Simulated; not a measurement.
# Li4Nb5O10: the cost of one run

Program: an electronic-structure code. Level of theory: DFT PBEsol, scalar-relativistic, plane waves, PAW. These are calculated values, not measurements.

4 further runs of the same task are left out: 1 that didn't finish, 3 set aside as unsound or not needed.

### Step 1. The starting structure

The structure is hexagonal, space group P6_3/mmc (No. 194). Conventional cell: a = 2.892 Å, b = 2.892 Å, c = 10.393 Å, α = 90.00°, β = 90.00°, γ = 120.00°. Around Li (site symmetry -3m) lie 6 O at 2.11 Å. Nb (site symmetry -6m2) has 6 O at 2.13 Å in its first shell of neighbours. O (site symmetry 3m) has 3 Li at 2.11 Å and 3 Nb at 2.13 Å in its first shell of neighbours.

Structure file:

```xyz
8
Lattice="2.8922 0.0000 0.0000 -1.4461 2.5047 0.0000 0.0000 0.0000 10.3925" Properties=species:S:1:pos:R:3 pbc="T T T"
Li    0.0000    0.0000    0.0000
Li    0.0000    0.0000    5.1963
Nb    0.0000    1.6698    7.7944
Nb    1.4461    0.8349    2.5981
O     0.0000    1.6698    1.2822
O     1.4461    0.8349    6.4785
O     0.0000    1.6698    3.9140
O     1.4461    0.8349    9.1103
```

It is the result of an earlier relaxation at this level (volume 9.41 Å³/atom; gap on the mesh: 1.66 eV).

The bulk reference comes from a run made before at the same settings: -1456.2446 eV/atom.

### Step 2. Cutting the (001) slab

Miller indices refer to the conventional cell of the relaxed bulk, P6_3/mmc (No. 194): a = 2.892 Å, b = 2.892 Å, c = 10.393 Å, α = 90.00°, β = 90.00°, γ = 120.00°.

Cut from the relaxed bulk: a (001) slab, 23.4 Å thick as cut, with 15 Å of vacuum; its outer planes are O (top) and O (bottom).

The slab as cut. Its planes from the bottom up:

| plane | atoms per cell | height over the lowest (Å) |
| --- | --- | --- |
| 1 | O | 0.00 |
| 2 | Nb | 1.32 |
| 3 | O | 2.63 |
| 4 | Li | 3.91 |
| 5 | O | 5.20 |
| 6 | Nb | 6.51 |
| 7 | O | 7.83 |
| 8 | Li | 9.11 |
| 9 | O | 10.39 |
| 10 | Nb | 11.71 |
| 11 | O | 13.02 |
| 12 | Li | 14.31 |
| 13 | O | 15.59 |
| 14 | Nb | 16.90 |
| 15 | O | 18.22 |
| 16 | Li | 19.50 |
| 17 | O | 20.79 |
| 18 | Nb | 22.10 |
| 19 | O | 23.42 |

### Step 3. Single point on the unrelaxed (001) slab

A dipole layer in the vacuum cancels the field that periodic copies would set up if the slab's two faces differ.

The input, input.yaml:

```yaml
crystal:
  lattice:
    - [2.8921614535, 0.0, 0.0]
    - [-1.4460807267, 2.5046852906, 0.0]
    - [0.0, 0.0, 38.4168518098]
  atoms:
    - { symbol: O, position: [0.3333333333, 0.6666666667, 0.1952268249] }
    - { symbol: Nb, position: [0.6666666667, 0.3333333333, 0.2294797859] }
    - { symbol: O, position: [0.3333333333, 0.6666666667, 0.263732747] }
    - { symbol: Li, position: [0.0, 0.0, 0.2971098394] }
    - { symbol: O, position: [0.6666666667, 0.3333333333, 0.3304869319] }
    - { symbol: Nb, position: [0.3333333333, 0.6666666667, 0.364739893] }
    - { symbol: O, position: [0.6666666667, 0.3333333333, 0.398992854] }
    - { symbol: Li, position: [0.0, 0.0, 0.4323699465] }
    - { symbol: O, position: [0.3333333333, 0.6666666667, 0.4657470389] }
    - { symbol: Nb, position: [0.6666666667, 0.3333333333, 0.5] }
    - { symbol: O, position: [0.3333333333, 0.6666666667, 0.5342529611] }
    - { symbol: Li, position: [0.0, 0.0, 0.5676300535] }
    - { symbol: O, position: [0.6666666667, 0.3333333333, 0.601007146] }
    - { symbol: Nb, position: [0.3333333333, 0.6666666667, 0.635260107] }
    - { symbol: O, position: [0.6666666667, 0.3333333333, 0.6695130681] }
    - { symbol: Li, position: [0.0, 0.0, 0.7028901606] }
    - { symbol: O, position: [0.3333333333, 0.6666666667, 0.736267253] }
    - { symbol: Nb, position: [0.6666666667, 0.3333333333, 0.7705202141] }
    - { symbol: O, position: [0.3333333333, 0.6666666667, 0.8047731751] }
basis:
  ecutwfc: 420
kpoints:
  mp_grid: { grid: [9, 9, 1] }
hamiltonian:
  xc: pbesol
scf:
  occupations: { method: gaussian, width: 0.05 }
output:
  forces: true
  stress: true
  eigenvalues: true
  write_density: true
  write_potential: true
  elf: true
  volumetric_format: npy
efield:
  axis: 3
  dipole_correction: true
  ramp_width: 0.04
```

Run with:

```sh
dft run input.yaml --threads 2 --pin off --max-ram 5120MiB --backend cpu --events-out ev --progress --plain --runs-dir out
```

**Question.** How long does this run take on 2 threads of Arm Neoverse V2, shared host, and how much memory does it need?

About 29 s, with a peak of 0.7 GiB.
